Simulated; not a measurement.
# As2O3: one candidate structure, part 2 of 2

Aim: relax As2O3 from this start, tetradymite type (R-3m, No. 166), and see where it ends.

DFT PBE, scalar-relativistic, plane waves, PAW.

### 4 Full relaxation

Input file input.yaml:

```yaml
crystal:
  lattice:
    - [1.6154840533, 0.9327001531, 8.1465229262]
    - [-1.6154840533, 0.9327001531, 8.1465229262]
    - [0.0, -1.8654003061, 8.1465229262]
  atoms:
    - { symbol: As, position: [0.3937933964, 0.3937933964, 0.3937933964] }
    - { symbol: As, position: [0.6062066036, 0.6062066036, 0.6062066036] }
    - { symbol: O, position: [0.0, 0.0, 0.0] }
    - { symbol: O, position: [0.2358100854, 0.2358100854, 0.2358100854] }
    - { symbol: O, position: [0.7641899146, 0.7641899146, 0.7641899146] }
basis:
  ecutwfc: 420
kpoints:
  mp_grid: { grid: [12, 12, 12] }
hamiltonian:
  xc: pbe
scf:
  occupations: { method: gaussian, width: 0.02 }
output:
  forces: true
  stress: true
  eigenvalues: true
relax:
  adjacent_minimum: "off"
  f_tol: 0.01
  max_steps: 80
  cell: { stress_tol: 0.05 }
```

The run is started by

```console
> dft run input.yaml --threads 1 --pin off --max-ram 2560MiB --backend cpu --events-out ev --progress --plain --runs-dir out
```

Log:

```text
Warning: RAYON_NUM_THREADS=1 ignored (pool sized by the plan → 1); use --threads N
basis.fft_grid_basis auto: the FFT boxes are laid along the combinations [[1, 0, -1], [0, 1, -1], [0, 0, 1]] of the cell's own vectors, 3.231, 3.231 and 8.357 Å long. The dense box has 24×24×60 points. Along the cell's own vectors, as sized, it would have 60×60×60, 6.25 times as many. Of the 12 symmetry operations that the crystal satisfies within crystal.symmetry.tolerance (time reversal apart; of a slab, those that keep its plane) the dense box along the cell's own vectors carries 12, and the one as laid loses 8 of those. basis.fft_grid_basis: typed keeps the cell's own vectors: state it where this run's energies or levels are differenced outside the engine with another run's, or held beside a run that keeps those vectors.
Engine: dft, aarch64-unknown-linux-gnu
Pseudopotentials: kind: paw
Pseudopotential: As, paw, valence charge 15, recommended cutoff 420 eV (normal), As.paw
Pseudopotential: O, paw, valence charge 6, recommended cutoff 420 eV (normal), O.paw
Functional definition: PBE
  parameter kappa = 0.804
  parameter beta = 0.06672455060314922
  exchange = pbe_x(kappa = kappa, mu = beta*pi^2/3)
  correlation = pbe_c(beta = beta)
Crystal: 5 atoms, lattice volume = 73.649 Å³
Basis set: ecut = 420 eV, 1461 PW (Γ), FFT grids on a1−a3, a2−a3, a3, exchange–correlation on 48×48×120 points (8 copies of the dense FFT grid, shifted against one another)
Bands: 29, of which v1, the nominal top of the filled ones, is band 24 counted from 1 (23 counted from 0)
Symmetry: 12 space group operations
Space group: R-3m (ITA 166), of the structure as read, at distance tolerance 4.2e-5 Å
k-points: 189 of 1728
Non-local potential: As, projectors of the file, l = 0: 2, l = 1: 2, l = 2: 3, l = 3: 1
Non-local potential: O, projectors of the file, l = 0: 2, l = 1: 2, l = 2: 1
PAW form: soft (Blöchl's): semilocal exchange-correlation on the pseudo side does not see the compensation charge
PAW one-centre angular grid: As, 590 points (default); XC on 64 Gauss nodes
PAW one-centre angular grid: O, 110 points (default); XC on 64 Gauss nodes
Initial density: superposition of atomic densities (neutral atoms: chi_scale 0, normalization atom), corrected by the library's trained network
Initial wavefunctions: pseudopotential atomic-orbital guess
Functional: x = pbe(κ = 0.804, μ = 0.2195149727645171), c = pbe(β = 0.06672455060314922)
SCF iter   1: F=—  HF=-11410.276228 eV  |F-HF|=—  |Δ(HF+E_count)|=         —  Δρ=9.38e-3  dr2=6.95e-2  ethr=1.77e-3  ⟨swp⟩=6.2  Hψ=23583  notcnv=0
preconditioner: auto → Resta (q_TF=auto, 2.540 Å⁻¹)  ε∞=5.0  [insulator: Δε(μ)=0.365 eV  Ē_g=11.505 eV  σ=0.020 eV  W_gap=1.00  n_scr=24 (ndim 8)  ℏωp=22.9 eV  f_vac=0.185  D(μ)=0.00/eV (n_scr^D=0)  ε∞_Penn≈5.0]
SCF iter   2: F=—  HF=-11410.271718 eV  |F-HF|=—  |Δ(HF+E_count)|=   4.51e-3  Δρ=6.61e-3  dr2=3.07e-2  ethr=1.45e-4  ⟨swp⟩=2.2  Hψ=8639  notcnv=0  defer=189
SCF iter   3: F=—  HF=-11410.268156 eV  |F-HF|=—  |Δ(HF+E_count)|=   3.56e-3  Δρ=2.65e-3  dr2=2.76e-3  ethr=6.40e-5  ⟨swp⟩=2.0  Hψ=7049  notcnv=0  defer=189
SCF iter   4: F=—  HF=-11410.268412 eV  |F-HF|=—  |Δ(HF+E_count)|=   2.56e-4  Δρ=9.04e-4  dr2=5.25e-4  ethr=5.75e-6  ⟨swp⟩=2.0  Hψ=7461  notcnv=0  defer=189
SCF iter   5: F=—  HF=-11410.268427 eV  |F-HF|=—  |Δ(HF+E_count)|=   1.50e-5  Δρ=2.52e-4  dr2=4.71e-5  ethr=1.09e-6  ⟨swp⟩=2.0  Hψ=7210  notcnv=0  defer=189
SCF iter   6: F=—  HF=-11410.268475 eV  |F-HF|=—  |Δ(HF+E_count)|=   4.84e-5  Δρ=6.36e-5  dr2=5.08e-6  ethr=9.82e-8  ⟨swp⟩=2.0  Hψ=9858  notcnv=0  defer=189
SCF iter   7: F=—  HF=-11410.268473 eV  |F-HF|=—  |Δ(HF+E_count)|=   2.40e-6  Δρ=3.16e-5  dr2=1.28e-6  ethr=1.06e-8  ⟨swp⟩=2.0  Hψ=9829  notcnv=0  defer=189
SCF iter   8: F=-11410.268474 eV  HF=-11410.268474 eV  |F-HF|=7.85e-8  |Δ(HF+E_count)|=   1.07e-6  Δρ=9.53e-6  dr2=6.83e-8  ethr=2.08e-10  ⟨swp⟩=7.4  Hψ=25933  notcnv=0
SCF 1 converged in 8 iterations: F = -11410.268474 eV  dr2 = 6.83e-8
relax step   1: F+E_penalty+E_count = -11410.26847394 eV  Δ(F+E_penalty+E_count) = +0.000e0 eV  max|allowed force component| = 2.628e-2 eV/Å  Δτ_max = 0.0000 Å  P = -0.067 GPa  Ω = 73.649 Å³  (8 SCF iters, dr2 threshold 1.00e-7 eV, accepted)
Crystal: 5 atoms, lattice volume = 73.666 Å³
Basis set: ecut = 420 eV, 1473 PW (Γ), FFT grids on a1−a3, a2−a3, a3, exchange–correlation on 48×48×120 points (8 copies of the dense FFT grid, shifted against one another)
Initial density: handed on by an earlier stage of this run
Initial wavefunctions: those handed on with the density
iter 1 solved again at ethr=7.72e-7 eV; its pass at ethr=3.10e-3 eV (dr2=3.71e-4 eV) is discarded
SCF iter   1: F=—  HF=-11410.268894 eV  |F-HF|=—  |Δ(HF+E_count)|=         —  Δρ=5.94e-4  dr2=3.60e-4  ethr=7.72e-7  ⟨swp⟩=3.0  Hψ=27333  notcnv=0
preconditioner: auto → Resta (q_TF=auto, 2.540 Å⁻¹)  ε∞=5.0  [insulator: Δε(μ)=0.356 eV  Ē_g=11.491 eV  σ=0.020 eV  W_gap=1.00  n_scr=24 (ndim 8)  ℏωp=22.9 eV  f_vac=0.187  D(μ)=0.00/eV (n_scr^D=0)  ε∞_Penn≈5.0]
SCF iter   2: F=—  HF=-11410.268866 eV  |F-HF|=—  |Δ(HF+E_count)|=   2.87e-5  Δρ=4.85e-4  dr2=1.11e-4  ethr=7.50e-7  ⟨swp⟩=2.0  Hψ=6829  notcnv=0
SCF iter   3: F=—  HF=-11410.268868 eV  |F-HF|=—  |Δ(HF+E_count)|=   1.82e-6  Δρ=2.16e-4  dr2=4.95e-5  ethr=2.31e-7  ⟨swp⟩=2.0  Hψ=7005  notcnv=0
SCF iter   4: F=—  HF=-11410.268866 eV  |F-HF|=—  |Δ(HF+E_count)|=   1.94e-6  Δρ=1.11e-4  dr2=8.11e-6  ethr=1.03e-7  ⟨swp⟩=2.0  Hψ=5841  notcnv=0
SCF iter   5: F=—  HF=-11410.268865 eV  |F-HF|=—  |Δ(HF+E_count)|=   5.64e-7  Δρ=2.98e-5  dr2=6.01e-7  ethr=1.69e-8  ⟨swp⟩=2.0  Hψ=7611  notcnv=0
SCF iter   6: F=-11410.268865 eV  HF=-11410.268865 eV  |F-HF|=1.65e-8  |Δ(HF+E_count)|=   2.68e-7  Δρ=7.75e-6  dr2=3.52e-8  ethr=5.56e-10  ⟨swp⟩=5.1  Hψ=21756  notcnv=0
SCF 2 converged in 6 iterations: F = -11410.268865 eV  dr2 = 3.52e-8
relax step   2: F+E_penalty+E_count = -11410.26886535 eV  Δ(F+E_penalty+E_count) = -3.914e-4 eV  max|allowed force component| = 2.473e-2 eV/Å  Δτ_max = 0.0033 Å  P = -0.017 GPa  Ω = 73.666 Å³  energy of the carried Pulay correction = -5.176e-5 eV  (6 SCF iters, dr2 threshold 2.67e-7 eV, accepted)
Crystal: 5 atoms, lattice volume = 73.879 Å³
iter 1 solved again at ethr=8.86e-7 eV; its pass at ethr=3.10e-3 eV (dr2=4.25e-4 eV) is discarded
SCF iter   1: F=—  HF=-11410.268423 eV  |F-HF|=—  |Δ(HF+E_count)|=         —  Δρ=1.26e-3  dr2=4.24e-4  ethr=8.86e-7  ⟨swp⟩=2.3  Hψ=25645  notcnv=0
preconditioner: auto → Resta (q_TF=auto, 2.539 Å⁻¹)  ε∞=5.0  [insulator: Δε(μ)=0.350 eV  Ē_g=11.498 eV  σ=0.020 eV  W_gap=1.00  n_scr=24 (ndim 8)  ℏωp=22.9 eV  f_vac=0.191  D(μ)=0.00/eV (n_scr^D=0)  ε∞_Penn≈5.0]
SCF iter   2: F=—  HF=-11410.268391 eV  |F-HF|=—  |Δ(HF+E_count)|=   3.17e-5  Δρ=6.79e-4  dr2=1.50e-4  ethr=8.83e-7  ⟨swp⟩=2.0  Hψ=6950  notcnv=0
SCF iter   3: F=—  HF=-11410.268394 eV  |F-HF|=—  |Δ(HF+E_count)|=   2.49e-6  Δρ=3.64e-4  dr2=9.76e-5  ethr=3.12e-7  ⟨swp⟩=2.0  Hψ=6815  notcnv=0
SCF iter   4: F=—  HF=-11410.268404 eV  |F-HF|=—  |Δ(HF+E_count)|=   9.87e-6  Δρ=1.06e-4  dr2=7.05e-6  ethr=2.03e-7  ⟨swp⟩=2.0  Hψ=5945  notcnv=0
SCF iter   5: F=—  HF=-11410.268404 eV  |F-HF|=—  |Δ(HF+E_count)|=   3.90e-8  Δρ=4.09e-5  dr2=2.11e-6  ethr=1.47e-8  ⟨swp⟩=2.0  Hψ=7701  notcnv=0
SCF iter   6: F=—  HF=-11410.268404 eV  |F-HF|=—  |Δ(HF+E_count)|=   3.58e-7  Δρ=1.33e-5  dr2=2.46e-7  ethr=4.39e-9  ⟨swp⟩=2.2  Hψ=6669  notcnv=0
SCF iter   7: F=-11410.268404 eV  HF=-11410.268404 eV  |F-HF|=1.85e-9  |Δ(HF+E_count)|=   1.52e-7  Δρ=2.96e-6  dr2=1.28e-8  ethr=7.96e-11  ⟨swp⟩=2.9  Hψ=22105  notcnv=0
SCF 3 converged in 7 iterations: F = -11410.268404 eV  dr2 = 1.28e-8
relax step   3: F+E_penalty+E_count = -11410.26840406 eV  Δ(F+E_penalty+E_count) = +4.613e-4 eV  max|allowed force component| = 5.003e-3 eV/Å  Δτ_max = 0.0090 Å  P = +0.006 GPa  Ω = 73.879 Å³  energy of the carried Pulay correction = -7.105e-4 eV  (7 SCF iters, dr2 threshold 3.82e-8 eV, accepted)
[... from here on, the SCF cycles and remarks between the steps are left out ...]
relax step   4: F+E_penalty+E_count = -11410.26774774 eV  Δ(F+E_penalty+E_count) = +6.563e-4 eV  max|allowed force component| = 2.143e-3 eV/Å  Δτ_max = 0.0084 Å  P = +0.015 GPa  Ω = 74.112 Å³  energy of the carried Pulay correction = -1.426e-3 eV  (10 SCF iters, accepted)
relax step   5: F+E_penalty+E_count = -11410.26951015 eV  Δ(F+E_penalty+E_count) = -1.762e-3 eV  max|allowed force component| = 2.242e-3 eV/Å  Δτ_max = 0.0000 Å  P = +0.056 GPa  Ω = 74.112 Å³  stress off target by 1.50e-1 GPa  SCF on the basis re-selected at this cell (its energy is not comparable with the rows above)  (7 SCF iters)
relax step   6: F+E_penalty+E_count = -11410.26812881 eV  Δ(F+E_penalty+E_count) = +1.381e-3 eV  max|allowed force component| = 2.727e-3 eV/Å  Δτ_max = 0.0163 Å  P = +0.062 GPa  Ω = 74.612 Å³  energy of the carried Pulay correction = -1.653e-3 eV  (7 SCF iters, dr2 threshold 5.65e-8 eV, accepted)
relax step   7: F+E_penalty+E_count = -11410.26752565 eV  Δ(F+E_penalty+E_count) = +6.032e-4 eV  max|allowed force component| = 3.708e-2 eV/Å  Δτ_max = 0.0016 Å  P = -0.227 GPa  Ω = 74.751 Å³  energy of the carried Pulay correction = -2.105e-3 eV  (7 SCF iters, dr2 threshold 1.63e-8 eV, rejected (line search))
relax step   8: F+E_penalty+E_count = -11410.26798462 eV  Δ(F+E_penalty+E_count) = +1.442e-4 eV  max|allowed force component| = 4.699e-4 eV/Å  Δτ_max = 0.0004 Å  P = +0.010 GPa  Ω = 74.659 Å³  energy of the carried Pulay correction = -1.810e-3 eV  (9 SCF iters, accepted)
relax step   9: F+E_penalty+E_count = -11410.26739097 eV  Δ(F+E_penalty+E_count) = +5.936e-4 eV  max|allowed force component| = 2.076e-4 eV/Å  Δτ_max = 0.0057 Å  P = -0.001 GPa  Ω = 74.840 Å³  energy of the carried Pulay correction = -2.421e-3 eV  (10 SCF iters, accepted)
relax step  10: F+E_penalty+E_count = -11410.26999313 eV  Δ(F+E_penalty+E_count) = -2.602e-3 eV  max|allowed force component| = 1.082e-4 eV/Å  Δτ_max = 0.0000 Å  P = +0.026 GPa  Ω = 74.840 Å³  stress off target by 7.45e-2 GPa  SCF on the basis re-selected at this cell (its energy is not comparable with the rows above)  (7 SCF iters)
relax step  11: F+E_penalty+E_count = -11410.26877741 eV  Δ(F+E_penalty+E_count) = +1.216e-3 eV  max|allowed force component| = 4.011e-4 eV/Å  Δτ_max = 0.0126 Å  P = +0.015 GPa  Ω = 75.247 Å³  energy of the carried Pulay correction = -1.331e-3 eV  (8 SCF iters, dr2 threshold 1.39e-8 eV, accepted)
relax step  12: F+E_penalty+E_count = -11410.27015221 eV  Δ(F+E_penalty+E_count) = -1.375e-3 eV  max|allowed force component| = 5.404e-4 eV/Å  Δτ_max = 0.0000 Å  P = +0.022 GPa  Ω = 75.247 Å³  stress off target by 5.21e-2 GPa  SCF on the basis re-selected at this cell (its energy is not comparable with the rows above)  (7 SCF iters)
relax step  13: F+E_penalty+E_count = -11410.26911137 eV  Δ(F+E_penalty+E_count) = +1.041e-3 eV  max|allowed force component| = 6.652e-4 eV/Å  Δτ_max = 0.0103 Å  P = +0.003 GPa  Ω = 75.586 Å³  energy of the carried Pulay correction = -1.094e-3 eV  (8 SCF iters, dr2 threshold 6.78e-9 eV, accepted)
iter 1 solved again at ethr=7.98e-8 eV; its pass at ethr=3.10e-3 eV (dr2=3.83e-5 eV) is discarded
SCF iter   1: F=—  HF=-11410.270183 eV  |F-HF|=—  |Δ(HF+E_count)|=         —  Δρ=7.25e-5  dr2=2.50e-7  ethr=7.98e-8  ⟨swp⟩=3.1  Hψ=37078  notcnv=0
preconditioner: auto → Resta (q_TF=auto, 2.529 Å⁻¹)  ε∞=4.9  [insulator: Δε(μ)=0.352 eV  Ē_g=11.496 eV  σ=0.020 eV  W_gap=1.00  n_scr=24 (ndim 8)  ℏωp=22.6 eV  f_vac=0.206  D(μ)=0.00/eV (n_scr^D=0)  ε∞_Penn≈4.9]
SCF iter   2: F=—  HF=-11410.270196 eV  |F-HF|=—  |Δ(HF+E_count)|=   1.24e-5  Δρ=3.65e-5  dr2=9.21e-8  ethr=5.21e-10  ⟨swp⟩=2.9  Hψ=11845  notcnv=0
SCF iter   3: F=—  HF=-11410.270216 eV  |F-HF|=—  |Δ(HF+E_count)|=   2.03e-5  Δρ=1.59e-5  dr2=1.35e-8  ethr=1.92e-10  ⟨swp⟩=2.0  Hψ=7192  notcnv=0
SCF iter   4: F=—  HF=-11410.270220 eV  |F-HF|=—  |Δ(HF+E_count)|=   4.49e-6  Δρ=2.32e-6  dr2=4.90e-9  ethr=2.81e-11  ⟨swp⟩=2.0  Hψ=8127  notcnv=0
SCF iter   5: F=—  HF=-11410.270220 eV  |F-HF|=—  |Δ(HF+E_count)|=  7.49e-10  Δρ=5.81e-7  dr2=2.90e-10  ethr=1.02e-11  ⟨swp⟩=2.0  Hψ=6071  notcnv=0
SCF iter   6: F=-11410.270220 eV  HF=-11410.270220 eV  |F-HF|=7.28e-12  |Δ(HF+E_count)|=  5.06e-10  Δρ=1.35e-7  dr2=2.79e-11  ethr=1.00e-12  ⟨swp⟩=3.3  Hψ=21225  notcnv=0
SCF 14 converged in 6 iterations: F = -11410.270220 eV  dr2 = 2.79e-11
relax step  14: F+E_penalty+E_count = -11410.27022039 eV  Δ(F+E_penalty+E_count) = -1.109e-3 eV  max|allowed force component| = 7.022e-4 eV/Å  Δτ_max = 0.0000 Å  P = +0.009 GPa  Ω = 75.586 Å³  stress off target by 3.55e-2 GPa  SCF on the basis re-selected at this cell (its energy is not comparable with the rows above)  (6 SCF iters)
basis re-selected at this cell: Δ(F+E_penalty+E_count) = -1.109e-3 eV, ΔP = +0.006 GPa vs the last step (what re-selecting the basis moved, of the pressure what is left beyond the Pulay correction that the steps carried, after the strain that the cell walked since its last selection, with what the two solves' SCF thresholds leave and, on support functions, any second-order correction that the steps lacked; it is no measure of the basis error at this ecutwfc). This SCF's stress stands 3.55e-2 GPa from its target on what of the cell is left free (relax.cell.stress_tol is 5.00e-2 GPa) and its largest allowed force component is 7.02e-4 eV/Å (relax.f_tol is 1.00e-2 eV/Å): within both
SCF converged after 6 iterations
Free energy (F): -11410.270220 eV
Harris-Foulkes:  -11410.270220 eV  (|F-HF|=7.28e-12)
Internal energy: -11410.270220 eV  (E = F + TS)
E sigma→0 (E₀):  -11410.270220 eV
Fermi energy:    7.019044 eV
--- Per-component energies (eV) ---
  E_band       = -618.296379
  E_kinetic    = 720.798633
  E_local      = -6426.500949  (includes V_loc(G=0)·N_el)
  E_nonlocal   = -1197.310292
  E_hartree    = 3178.737051
  E_xc         = -378.498821
  E_vxc        = -438.680142  (∫ρ·V_xc dr)
  E_paw        = -4138.264924  (= ΣΔE_a)
  E_vpaw       = 365.914900  (= ΣTr[D̂ρ^β])
  E_aug_tail   = 0.007075  (compensation charges beyond the density's cutoff)
  E_ewald      = -3169.237994
  E_smearing   = -0.000000  (= −TS)
  E_closure    = -0.000000  (closes the sum)
  Σ components = -11410.270220   (vs F -11410.270220, Δ=0.00e0)
--- Forces (eV/Å), atoms counted from 1 ---
  atom   1  As     0.00000000     0.00000000     0.00070221
  atom   2  As    -0.00000000    -0.00000000    -0.00070221
  atom   3  O      0.00000000     0.00000000    -0.00000000
  atom   4  O      0.00000000    -0.00000000    -0.00023721
  atom   5  O     -0.00000000     0.00000000     0.00023721
  max |Σ_I F_I| component: 9.25e-18 eV/Å
--- Stress (GPa, compression-positive) ---
       -0.004488       0.000000       0.000000
        0.000000      -0.004488       0.000000
        0.000000       0.000000       0.035474
  P = ⅓ Tr σ = 0.0088 GPa (0.088 kbar)
--- Band table (eV; the first three rows and the last of 189) ---
  k-point 0: bands = ["-29.7772", "-29.7772", "-29.7770", "-29.7770", "-29.7691", "-29.7677", "-29.7565", "-29.7565", "-29.7553", "-29.7553", "-13.0675", "-12.6355", "-11.0565", "-2.9353", "-1.3960", "3.2377", "3.2377", "3.2622", "3.2622", "4.3651", "4.3651", "4.5552", "4.5878", "5.2771", "7.1947", "10.2249", "10.5922", "10.5922", "11.6883"]
  k-point 1: bands = ["-29.7775", "-29.7773", "-29.7761", "-29.7759", "-29.7684", "-29.7670", "-29.7573", "-29.7568", "-29.7558", "-29.7553", "-12.9949", "-12.5737", "-11.0268", "-2.9522", "-1.5675", "2.7488", "2.8710", "3.0905", "3.1780", "4.1492", "4.3838", "4.5754", "4.9592", "5.6333", "7.5897", "9.5624", "10.7171", "11.1339", "11.4020"]
  k-point 2: bands = ["-29.7786", "-29.7781", "-29.7731", "-29.7729", "-29.7665", "-29.7649", "-29.7592", "-29.7573", "-29.7573", "-29.7555", "-12.7850", "-12.3976", "-10.9472", "-3.0397", "-2.0394", "1.8599", "2.2838", "2.7543", "2.9527", "3.7930", "4.3928", "4.5381", "5.6047", "5.9489", "8.1870", "9.3991", "10.6102", "11.0215", "11.6922"]
  k-point 188: bands = ["-29.7772", "-29.7772", "-29.7770", "-29.7770", "-29.7690", "-29.7677", "-29.7566", "-29.7566", "-29.7553", "-29.7553", "-13.0587", "-12.6492", "-11.0502", "-2.9548", "-1.3705", "3.2409", "3.2409", "3.2586", "3.2586", "4.3003", "4.3649", "4.3649", "4.9731", "5.1413", "7.1964", "10.1836", "10.5974", "10.5974", "11.6820"]
--- Relaxed structure (10 steps of the walk, 9 accepted, 4 SCFs on fresh bases) ---
  F+E_penalty+E_count = -11410.27022039 eV   max|allowed force component| = 7.022e-4 eV/Å   (the final SCF, on the basis selected at the relaxed cell)
  cell:  # Å, volume = 75.5862 Å³
    - [1.6125653963973796, 0.93101506571307, 8.391070079372657]
    - [-1.6125653963973796, 0.93101506571307, 8.391070079372657]
    - [8.809572875567489e-33, -1.8620301313746397, 8.391070079378371]
  atoms:
    - { symbol: As, position: [0.392262152198359, 0.392262152198359, 0.392262152198359] }
    - { symbol: As, position: [0.607737847801641, 0.607737847801641, 0.6077378478016411] }
    - { symbol: O, position: [-1.3308772126576994e-20, -1.3308772126576812e-20, -1.3308772126510737e-20] }
    - { symbol: O, position: [0.23824082741936192, 0.23824082741936192, 0.23824082741936195] }
    - { symbol: O, position: [0.7617591725806381, 0.7617591725806381, 0.7617591725806381] }
```

It took 5.8 min on 1 thread of Arm Neoverse V1, shared host; peak memory 0.57 GiB.

Step by step:

```csv
step,E - E(step 1) (eV/cell),largest force component (eV/Å),pressure (GPa),volume (Å³)
1,0.0000,0.0263,-0.07,73.65
2,-0.0004,0.0247,-0.02,73.67
3,0.0001,0.0050,0.01,73.88
4,0.0007,0.0021,0.02,74.11
5,-0.0010,0.0022,0.06,74.11
6,0.0003,0.0027,0.06,74.61
7,0.0009,0.0371,-0.23,74.75
8,0.0005,0.0005,0.01,74.66
9,0.0011,0.0002,0.00,74.84
10,-0.0015,0.0001,0.03,74.84
11,-0.0003,0.0004,0.01,75.25
12,-0.0017,0.0005,0.02,75.25
13,-0.0006,0.0007,0.00,75.59
14,-0.0017,0.0007,0.01,75.59
```

Step 1 is the start. Steps 5, 10, 12, 14 each repeat the geometry before them on a plane-wave basis chosen anew, so the energy can jump there without any move. Step 7 was tried and not accepted. The walk judges its steps with a correction for the finite basis (Pulay term) that this column leaves out, so accepted steps can climb here and lower ones be refused.

Lengths and angles in the start's conventional setting:

|  | before | after | change |
| --- | --- | --- | --- |
| a (Å) | 3.231 | 3.225 | -0.2 % |
| b (Å) | 3.231 | 3.225 | -0.2 % |
| c (Å) | 24.440 | 25.173 | +3.0 % |
| volume (Å³/atom) | 14.73 | 15.12 | +2.6 % |
| shortest distance (Å) | 2.074 | 2.073 | -0.1 % |
| space group (0.01 Å) | R-3m | R-3m | same |

The run keeps the 12 symmetry operations of the start, so it could not have lowered the symmetry.

### 5 Results

This closing draws on all 2 parts. Changes of volume or cell count from the first structure of part 1.

Formation energies count from the elements, computed with the same settings in runs not shown here.

| quantity | value |
| --- | --- |
| cell (conventional) | a = 3.225 Å, b = 3.225 Å, c = 25.173 Å, α = 90.00°, β = 90.00°, γ = 120.00° |
| space group | R-3m (No. 166) |
| volume | 15.12 Å³/atom |
| gap on the mesh | 0.35 eV |
| formation energy from the elements | -0.619 eV/atom |

In words: The space group stayed R-3m, and from the first guess the volume went from 16.09 to 15.12 Å³/atom. With -0.62 eV/atom it lies under the elements, which doesn't yet make it stable against other compounds of them.

These are semilocal Kohn-Sham gaps, which aren't the measured quantity. Such gaps usually fall short of the measured ones.
